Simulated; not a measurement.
# YZn3: the cost of one run

Program: an electronic-structure code. Level of theory: DFT PBE, scalar-relativistic, plane waves, PAW. These are calculated values, not measurements.

## 1. Starting point

The structure is hexagonal, space group P6/mmm (No. 191). Conventional cell: a = 4.866 Å, b = 4.866 Å, c = 4.035 Å, α = 90.00°, β = 90.00°, γ = 120.00°. Y (site symmetry 6/mmm) is surrounded by 6 Zn at 2.43 Å. Zn (site symmetry mmm) is surrounded by 2 Y at 2.43 Å and 4 Zn at 2.43 Å.

Structure file:

```cif
data_structure
_symmetry_space_group_name_H-M 'P6/mmm'
_symmetry_Int_Tables_number 191
_cell_length_a 4.8661
_cell_length_b 4.8661
_cell_length_c 4.0351
_cell_angle_alpha 90.000
_cell_angle_beta 90.000
_cell_angle_gamma 120.000
_cell_volume 82.75
loop_
_atom_site_label
_atom_site_type_symbol
_atom_site_symmetry_multiplicity
_atom_site_Wyckoff_symbol
_atom_site_fract_x
_atom_site_fract_y
_atom_site_fract_z
_atom_site_occupancy
Y1 Y 1 b 0.00000 0.00000 0.50000 1
Zn1 Zn 3 g 0.50000 0.00000 0.50000 1
```

Recipe of the guess: random cell by space group and Wyckoff sites (P6/mmm, No. 191). Its size is a rough estimate.

## 2. The guess as it stands, on a coarse mesh

Contents of input.yaml:

```yaml
crystal:
  lattice:
    - [4.86609014, 0.0, 0.0]
    - [-2.43304507, 4.21415768, 0.0]
    - [0.0, 0.0, 4.03512393]
  atoms:
    - { symbol: "Y", position: [0.0, 0.0, 0.5] }
    - { symbol: Zn, position: [0.5, 0.0, 0.5] }
    - { symbol: Zn, position: [0.0, 0.5, 0.5] }
    - { symbol: Zn, position: [0.5, 0.5, 0.5] }
basis:
  ecutwfc: 420
kpoints:
  mp_grid: { grid: [6, 6, 4] }
hamiltonian:
  xc: pbe
scf:
  occupations: { method: gaussian, width: 0.1 }
  lower_state_search: "off"
output:
  forces: true
  stress: true
  eigenvalues: true
```

The run is started by

```sh
dft run input.yaml --threads 1 --pin off --max-ram 2560MiB --backend cpu --events-out ev --progress --plain --runs-dir out
```

Q: Estimate wall time and peak memory on 1 thread of Intel Xeon Platinum 8375C at 2.90GHz (Ice Lake), shared host.

About 2.6 s, with a peak of 0.42 GiB.
